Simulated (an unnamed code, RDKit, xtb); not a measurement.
# Solving GaSiOF2, step by step, part 2 of 2

Given the formula GaSiOF2 (odd number of electrons) and nothing else, which arrangement of the atoms is the most stable in the gas at 298.15 K, and what are its properties?

xtb, the unnamed code and PySCF; isolated molecules. The steps go on from the part before.

## 11. c911 at MP2/def2-TZVPP

The input, input.yaml:

```yaml
basis:
  gaussian: {orbitals: def2-TZVPP}
crystal:
  periodic: [false, false, false]
  atoms:
    - {symbol: F, position_ang: [1.976877, 0.954429, 0.051582]}
    - {symbol: F, position_ang: [0.274354, 1.320140, -1.858050]}
    - {symbol: Ga, position_ang: [-1.528527, -1.214561, 1.010738]}
    - {symbol: O, position_ang: [-0.172429, -0.620714, -0.082742]}
    - {symbol: Si, position_ang: [0.965924, 0.161495, -0.947728]}
magnetization: {spin_polarized: true, initial_magnetization: 1}
correlation: {method: mp2, frozen_orbitals: {F: 1, O: 1, Ga: 9, Si: 5}}
```

Started as:

```bash
dft run input.yaml --threads 2 --pin off --max-ram 4350MiB --events-out events.jsonl --progress --plain --runs-dir runs
```

Standard output:

```text
Warning: RAYON_NUM_THREADS=2 ignored (pool sized by the plan → 2); use --threads N
Functional definition: HF
  name "HF"
  exchange = exact_x
  correlation = 0
1189 factors; integrals over basis functions are off by at most 6.7e-4 eV
mean field evaluation 1: about -67649.0975 eV, gradient 3.7e1 eV
mean field evaluation 2: about -67649.1054 eV, gradient 3.7e1 eV
mean field evaluation 4: about -67654.4765 eV, gradient 3.5e0 eV
mean field evaluation 8: about -67654.6277 eV, gradient 2.4e-1 eV
mean field evaluation 16: about -67654.6266 eV, gradient 1.8e-1 eV
mean field -67654.62875318 eV, -2486.2617487249 hartree, gradient 6.0e-6 eV, S^2 0.752961; 2 other end points of the search recorded, 0 dependent functions left out
17 core orbitals not correlated: weight in the atoms' cores, before any rotation towards them, 1.000 or more for the frozen orbitals, at most 0.000 for the correlated occupied ones
reference -67654.62875318 eV, -2486.2617487249 hartree; 19, 18 occupied and 147, 148 virtual orbitals, 1189 factors
second order -27.70674088 eV of doubles, -0.00000000 eV of singles
Total energy: -67682.33549406 eV, -2487.2799526720 hartree
```

Run time: 9.3 s. Hardware: 2 threads of Intel Xeon Platinum 8488C (Sapphire Rapids), shared host.

## 12. c090ar at CCSD(T)/def2-SVP

The input, input.yaml:

```yaml
crystal:
  periodic: [false, false, false]
  atoms:
    - symbol: F
      position_ang: [-0.001915, 0.057058, -2.627607]
    - symbol: F
      position_ang: [2.655251, -1.242753, -0.225491]
    - symbol: Ga
      position_ang: [1.357421, -0.073466, 0.058941]
    - symbol: O
      position_ang: [1.428890, 1.406732, -1.045495]
    - symbol: Si
      position_ang: [0.781314, 1.523388, -2.556842]
basis:
  gaussian: {orbitals: def2-SVP}
magnetization: {spin_polarized: true, initial_magnetization: 1}
correlation: {method: ccsd_t, frozen_orbitals: {F: 1, O: 1, Ga: 9, Si: 5}}
scf: {omitted_lower_state_checks: [cluster_reference]}
```

Started as:

```bash
dft run input.yaml --threads 2 --pin off --max-ram 4350MiB --events-out events.jsonl --progress --plain --runs-dir runs
```

Standard output (excerpt; [...] marks lines left out):

```text
Warning: RAYON_NUM_THREADS=2 ignored (pool sized by the plan → 2); use --threads N
[... 2 set-up lines as earlier in the session ...]
[...]
866 factors; integrals over basis functions are off by at most 5.0e-4 eV
[...]
mean field -67633.56947165 eV, -2485.4878344033 hartree, gradient 3.0e-6 eV, S^2 0.756798; 4 other end points of the search recorded, 0 dependent functions left out
17 core orbitals not correlated: weight in the atoms' cores, before any rotation towards them, 1.000 or more for the frozen orbitals, at most 0.000 for the correlated occupied ones
reference -67633.56947165 eV, -2485.4878344033 hartree; 19, 18 occupied and 56, 57 virtual orbitals, 866 factors
second order -22.33786607 eV of doubles, -0.00000000 eV of singles
cycle   1  -21.53485600 eV  change    8.0e-1 eV  update   1.5e-1
[...]
cycle  11  -22.37854877 eV  change    3.1e-5 eV  update   3.9e-5
perturbative correction -0.56904101 eV, -0.0209118716 hartree
Total energy: -67656.51706143 eV, -2486.3311427733 hartree
Checks for a lower state left out: cluster_reference
```

Run time: 21 s. Hardware: 2 threads of Intel Xeon Platinum 8488C (Sapphire Rapids), shared host; peak memory 0.67 GiB.

## 13. The ranking

Energies in kcal/mol from c911; G adds the thermal terms to the CCSD(T)/def2-SVP + MP2/def2-TZVPP - MP2/def2-SVP energy.

```tsv
label	SMILES	spin	B3LYP-D3(BJ)/def2-SVP	HF/def2-SVP	MP2/def2-SVP	CCSD(T)/def2-SVP + MP2/def2-TZVPP - MP2/def2-SVP	G	share at equilibrium	T1
c911	F[Si](F)[O][Ga]	doublet	0.0	0.0	0.0	0.0	0.0	100.0 %	0.016
c090ar	F[Si][O][Ga][F]	doublet	29.7	32.6	25.9	32.6	31.1	< 0.1 %	0.019
```

Lowest found: c911, `F[Si](F)[O][Ga]`, a doublet of point group Cs. Bond lengths: Ga3–O4 1.840 Å, F1–Si5 1.628 Å, F2–Si5 1.628 Å, O4–Si5 1.630 Å. Angles: Ga3–O4–Si5 170.0°, F1–Si5–F2 105.1°, F1–Si5–O4 110.0°, F2–Si5–O4 110.0°.

```xyz
5

F     1.9769    0.9544    0.0516
F     0.2744    1.3201   -1.8580
Ga   -1.5285   -1.2146    1.0107
O    -0.1724   -0.6207   -0.0827
Si    0.9659    0.1615   -0.9477
```

## 14. Density, orbitals and dipole (PBE0/def2-TZVPD)

The input, input.yaml:

```yaml
crystal:
  periodic: [false, false, false]
  atoms:
    - {symbol: F, position_ang: [1.976877, 0.954429, 0.051582]}
    - {symbol: F, position_ang: [0.274354, 1.320140, -1.858050]}
    - {symbol: Ga, position_ang: [-1.528527, -1.214561, 1.010738]}
    - {symbol: O, position_ang: [-0.172429, -0.620714, -0.082742]}
    - {symbol: Si, position_ang: [0.965924, 0.161495, -0.947728]}
basis:
  gaussian:
    orbitals: def2-TZVPD
magnetization:
  spin_polarized: true
  initial_magnetization: 1
hamiltonian:
  xc: {name: PBE0}
output: {forces: true, orbitals: {seedname: orbitals}}
```

Started as:

```bash
dft run input.yaml --threads 2 --pin off --max-ram 4350MiB --events-out events.jsonl --progress --plain --runs-dir runs
```

Standard output (excerpt; [...] marks lines left out):

```text
Warning: RAYON_NUM_THREADS=2 ignored (pool sized by the plan → 2); use --threads N
Functional definition: PBE0
  name "PBE0"
[...]
1298 factors; their error is unknown
[...]
mean field -67727.22705089 eV, -2488.9296869570 hartree, gradient 4.0e-5 eV, S^2 0.751667; 0 other end points of the search recorded, 0 dependent functions left out
[...]
reference -67727.22709416 eV, -2488.9296885471 hartree; 36, 35 occupied and 181, 182 virtual orbitals, 1298 factors
Total energy: -67727.22709416 eV, -2488.9296885471 hartree
Atom 0 at     1.976877     0.954429     0.051582 Å, force    -0.574849    -0.456825    -0.604800 eV/Å
Atom 1 at     0.274354     1.320140    -1.858050 Å, force     0.427875    -0.672061     0.519609 eV/Å
Atom 2 at    -1.528527    -1.214561     1.010738 Å, force     0.110337     0.055317    -0.087618 eV/Å
Atom 3 at    -0.172429    -0.620714    -0.082742 Å, force     0.662171     0.434672    -0.506975 eV/Å
Atom 4 at     0.965924     0.161495    -0.947728 Å, force    -0.625534     0.638897     0.679784 eV/Å
Dipole moment:    -0.436254    -0.489213     0.294800 e Å
```

Wall time 15 s (2 threads of Intel Xeon Platinum 8488C (Sapphire Rapids), shared host); peak memory 0.83 GiB.

## 15. Frequencies after a tight-binding relaxation (GFN2-xTB)

The input, start.xyz:

```xyz
5
c911
F      1.976877     0.954429     0.051582
F      0.274354     1.320140    -1.858050
Ga    -1.528527    -1.214561     1.010738
O     -0.172429    -0.620714    -0.082742
Si     0.965924     0.161495    -0.947728
```

Started as:

```bash
xtb start.xyz --gfn 2 --ohess tight --uhf 1
```

Standard output (excerpt; [...] marks lines left out):

```text
* xtb version 6.7.1
[...]
          :  # basis functions                  32          :
[...]
          :  # electrons                        27          :
[...]
          :  Hamiltonian                  GFN2-xTB          :
[...]
          :  net charge                          0          :
          :  unpaired electrons                  1          :
[...]
   *** convergence criteria satisfied after 12 iterations ***
[...]
   *** GEOMETRY OPTIMIZATION CONVERGED AFTER 10 ITERATIONS ***
[...]
   *** convergence criteria satisfied after 3 iterations ***
[...]
         ::                     SUMMARY                     ::
         :::::::::::::::::::::::::::::::::::::::::::::::::::::
         :: total energy             -16.646913336650 Eh    ::
         :: gradient norm              0.000096956025 Eh/a0 ::
         :: HOMO-LUMO gap              3.557763683858 eV    ::
         ::.................................................::
         :: SCC energy               -16.689283362433 Eh    ::
         :: -> isotropic ES            0.066721869986 Eh    ::
         :: -> anisotropic ES         -0.000929300922 Eh    ::
         :: -> anisotropic XC         -0.003421111349 Eh    ::
         :: -> dispersion             -0.003476304533 Eh    ::
         :: repulsion energy           0.042370025783 Eh    ::
         :: add. restraining           0.000000000000 Eh    ::
         :: total charge              -0.000000000000 e     ::
         :::::::::::::::::::::::::::::::::::::::::::::::::::::
[...]
        14        1.0000           -0.3125208              -8.5041 (HOMO)
        15                         -0.1817751              -4.9464 (LUMO)
[...]
     #   Z          covCN         q      C6AA      α(0)
     1   9 F        0.705    -0.263    11.914     4.076
     2   9 F        0.705    -0.263    11.915     4.076
     3  31 Ga       0.784     0.414   318.430    45.647
     4   8 O        1.523    -0.477    22.516     6.400
     5  14 Si       2.211     0.589   174.509    28.292
[...]
          | TOTAL ENERGY              -16.646913336653 Eh   |
          | TOTAL ENTHALPY            -16.630743499195 Eh   |
          | TOTAL FREE ENERGY         -16.670562856094 Eh   |
          | GRADIENT NORM               0.000096754802 Eh/α |
[...]
```

## 16. The cation at the same geometry (PBE0/def2-TZVPD)

input.yaml, as its differences from that of step 14:

```diff
@@ -9,9 +9,4 @@
 basis:
-  gaussian:
-    orbitals: def2-TZVPD
-magnetization:
-  spin_polarized: true
-  initial_magnetization: 1
-hamiltonian:
-  xc: {name: PBE0}
-output: {forces: true, orbitals: {seedname: orbitals}}
+  gaussian: {orbitals: def2-TZVPD}
+total_charge: 1
+hamiltonian: {xc: {name: PBE0}}
```

Started as:

```bash
dft run input.yaml --threads 2 --pin off --max-ram 4350MiB --events-out events.jsonl --progress --plain --runs-dir runs
```

Standard output:

```text
Warning: RAYON_NUM_THREADS=2 ignored (pool sized by the plan → 2); use --threads N
[... 2 set-up lines as earlier in the session ...]
  parameter a = 0.25
  parameter kappa = 0.804
  parameter beta = 0.06672455060314922
  exchange = (1 - a)*pbe_x(kappa = kappa, mu = beta*pi^2/3) + a*exact_x
  correlation = pbe_c(beta = beta)
1298 factors; their error is unknown
mean field evaluation 1: about -67685.9340 eV, gradient 1.2e2 eV
mean field evaluation 2: about -67165.3420 eV, gradient 4.1e2 eV
mean field evaluation 4: about -67710.4333 eV, gradient 6.7e1 eV
mean field evaluation 8: about -67718.2198 eV, gradient 8.9e-1 eV
mean field evaluation 16: about -67718.4199 eV, gradient 1.5e-4 eV
mean field -67718.41986203 eV, -2488.6060287360 hartree, gradient 1.9e-5 eV, S^2 0.000000; 0 other end points of the search recorded, 0 dependent functions left out
reference -67718.41990420 eV, -2488.6060302856 hartree; 35, 35 occupied and 182, 182 virtual orbitals, 1298 factors
Total energy: -67718.41990420 eV, -2488.6060302856 hartree
```

Wall time 5.1 s (2 threads of Intel Xeon Platinum 8488C (Sapphire Rapids), shared host).

Difference from the parent: 8.81 eV. Only this spin of the product was run; a higher spin can lie lower.

## 17. The anion at the same geometry (PBE0/def2-TZVPD)

The input, input.yaml:

```yaml
crystal:
  periodic: [false, false, false]
  atoms:
    - symbol: F
      position_ang: [1.976877, 0.954429, 0.051582]
    - symbol: F
      position_ang: [0.274354, 1.320140, -1.858050]
    - symbol: Ga
      position_ang: [-1.528527, -1.214561, 1.010738]
    - symbol: O
      position_ang: [-0.172429, -0.620714, -0.082742]
    - symbol: Si
      position_ang: [0.965924, 0.161495, -0.947728]
basis:
  gaussian: {orbitals: def2-TZVPD}
total_charge: -1
magnetization: {spin_polarized: false}
hamiltonian: {xc: pbe0}
scf: {lower_state_search: off}
```

Started as:

```bash
dft run input.yaml --threads 2 --pin off --max-ram 4350MiB --events-out events.jsonl --progress --plain --runs-dir runs
```

Standard output (excerpt; [...] marks lines left out):

```text
Warning: RAYON_NUM_THREADS=2 ignored (pool sized by the plan → 2); use --threads N
[... 2 set-up lines as earlier in the session ...]
[...]
1298 factors; their error is unknown
[...]
mean field -67728.24340715 eV, -2488.9670373605 hartree, gradient 2.6e-6 eV, S^2 0.000000; 0 other end points of the search recorded, 0 dependent functions left out
reference -67728.24344027 eV, -2488.9670385776 hartree; 36, 36 occupied and 181, 181 virtual orbitals, 1298 factors
Total energy: -67728.24344027 eV, -2488.9670385776 hartree
Checks for a lower state left out: stability, starts, cluster_reference, orbital_swaps, neighbouring_geometries, increment
```

It took 4.8 s on 2 threads of Intel Xeon Platinum 8488C (Sapphire Rapids), shared host.

Parent less the species with the added electron: 1.02 eV.

## 18. The quartet at the same geometry (PBE0/def2-TZVPD)

The input, input.yaml:

```yaml
crystal:
  periodic: [false, false, false]
  atoms:
    - {symbol: F, position_ang: [1.976877, 0.954429, 0.051582]}
    - {symbol: F, position_ang: [0.274354, 1.320140, -1.858050]}
    - {symbol: Ga, position_ang: [-1.528527, -1.214561, 1.010738]}
    - {symbol: O, position_ang: [-0.172429, -0.620714, -0.082742]}
    - {symbol: Si, position_ang: [0.965924, 0.161495, -0.947728]}
basis:
  gaussian:
    orbitals: def2-TZVPD
magnetization:
  spin_polarized: true
  initial_magnetization: 3
hamiltonian:
  xc: {name: PBE0}
```

Started as:

```bash
dft run input.yaml --threads 2 --pin off --max-ram 4350MiB --events-out events.jsonl --progress --plain --runs-dir runs
```

Standard output (excerpt; [...] marks lines left out):

```text
Warning: RAYON_NUM_THREADS=2 ignored (pool sized by the plan → 2); use --threads N
[... 7 set-up lines as earlier in the session ...]
1298 factors; their error is unknown
mean field evaluation 1: about -67714.2469 eV, gradient 5.3e1 eV
mean field evaluation 2: about -67656.7947 eV, gradient 1.2e2 eV
mean field evaluation 4: about -67722.7750 eV, gradient 1.0e1 eV
mean field evaluation 8: about -67723.0868 eV, gradient 1.2e-1 eV
mean field evaluation 16: about -67723.2854 eV, gradient 1.1e-3 eV
mean field evaluation 32: about -67723.2885 eV, gradient 2.8e-3 eV
mean field -67723.28854121 eV, -2488.7849493958 hartree, gradient 5.7e-6 eV, S^2 3.753433; 2 other end points of the search recorded, 0 dependent functions left out
reference -67723.28858306 eV, -2488.7849509337 hartree; 37, 34 occupied and 180, 183 virtual orbitals, 1298 factors
Total energy: -67723.28858306 eV, -2488.7849509337 hartree
```

Wall time 58 s (2 threads of Intel Xeon Platinum 8488C (Sapphire Rapids), shared host); peak memory 1.2 GiB.

It lies 3.94 eV above the doublet.

## 19. Results

What follows sums up all 2 parts.

| quantity | value |
| --- | --- |
| lowest structure found | F[Si](F)[O][Ga], doublet, Cs |
| next finalist | F[Si][O][Ga][F], doublet, 31.1 kcal/mol higher in G |
| share at equilibrium, among the finalists | 100.0 % |
| funnel | 47 starts, 16 minima at GFN2-xTB, 9 screening runs, 1 rescued, 3 relaxed, 2 ranked |
| harmonic wavenumbers, lowest and highest (B3LYP-D3(BJ)/def2-SVP) | 27 and 1021 cm⁻¹ |
| rotational constants, same geometry | 0.2226, 0.03378, 0.03064 cm⁻¹ |
| dipole moment (PBE0/def2-TZVPD) | 3.45 D |
| HOMO energy (highest over α and β) (PBE0/def2-TZVPD) | -6.67 eV |
| LUMO energy (lowest over α and β) (PBE0/def2-TZVPD) | -2.61 eV |
| vertical ionisation energy (to the singlet cation) | 8.81 eV |
| vertical electron affinity | 1.02 eV |
| vertical quartet less doublet | +3.94 eV |

In words: The search ends on `F[Si](F)[O][Ga]`. The margin of 31.1 kcal/mol over the next finalist is beyond the usual error of the last level; it says nothing of structures that weren't ranked. B3LYP-D3(BJ)/def2-SVP, HF/def2-SVP and MP2/def2-SVP already put its bonding pattern lowest among the structures in one piece. 2 minima inside the window were never screened. Lowest found is not proven lowest: the search is finite, and each finalist counts with one conformer.
